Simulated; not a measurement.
# NaTeO3: the cost of one run

Computed with an electronic-structure code (DFT PBE, scalar-relativistic, plane waves, PAW, unless a step's input says otherwise).

3 further runs of the same task are left out: 3 that didn't finish.

## 1. The starting structure

It takes space group Pm-3m (No. 221, cubic). Conventional cell: a = 4.066 Å, b = 4.066 Å, c = 4.066 Å, α = 90.00°, β = 90.00°, γ = 90.00°. Around Na (site symmetry m-3m) lie 12 O at 2.88 Å. Te (site symmetry m-3m) is surrounded by 6 O at 2.03 Å. O (site symmetry 4/mmm) has 2 Te at 2.03 Å and 4 Na at 2.88 Å and 8 O at 2.88 Å as nearest neighbours.

As a file:

```
Na Te O
1.0
     4.06637    0.00000    0.00000
     0.00000    4.06637    0.00000
     0.00000    0.00000    4.06637
Na Te O
1 1 3
Direct
  0.00000 0.00000 0.00000
  0.50000 0.50000 0.50000
  0.50000 0.50000 0.00000
  0.50000 0.00000 0.50000
  0.00000 0.50000 0.50000
```

The structure comes from the Materials Project (structure only).

## 2. A distortion of lower symmetry

Against the listed cell: strain xx, yy, zz, yz, xz, xy = +1.0, +1.0, +4.2, +6.0, +6.0, -3.3 %; atoms moved by 0.15 Å root mean square, at most 0.20 Å.

input.yaml reads:

```yaml
crystal:
  lattice:
    - [4.1060160977, -0.1340681859, 0.24398214]
    - [-0.1340681859, 4.1060160977, 0.24398214]
    - [0.24398214, 0.24398214, 4.2382137539]
  atoms:
    - { symbol: Na, position: [0.0182450315, -0.0182450315, 0.0] }
    - { symbol: Te, position: [0.5352752242, 0.4647247758, 0.5] }
    - { symbol: O, position: [0.4870425083, 0.5129574917, 0.0] }
    - { symbol: O, position: [0.4995275535, 0.0400903175, 0.4929839164] }
    - { symbol: O, position: [-0.0400903175, 0.5004724465, 0.5070160836] }
basis:
  ecutwfc: 420
kpoints:
  mp_grid: { grid: [8, 8, 8] }
hamiltonian:
  xc: pbe
scf:
  occupations: { method: gaussian, width: 0.1 }
output:
  forces: true
  stress: true
  eigenvalues: true
```

On the command line:

```
> dft run input.yaml --threads 1 --pin off --max-ram 1331MiB --backend cpu --events-out ev --progress --plain --runs-dir out
```

Q: Estimate wall time and peak memory on 1 thread of an Arm CPU, shared host.

About 36 s, with a peak of 0.51 GiB.
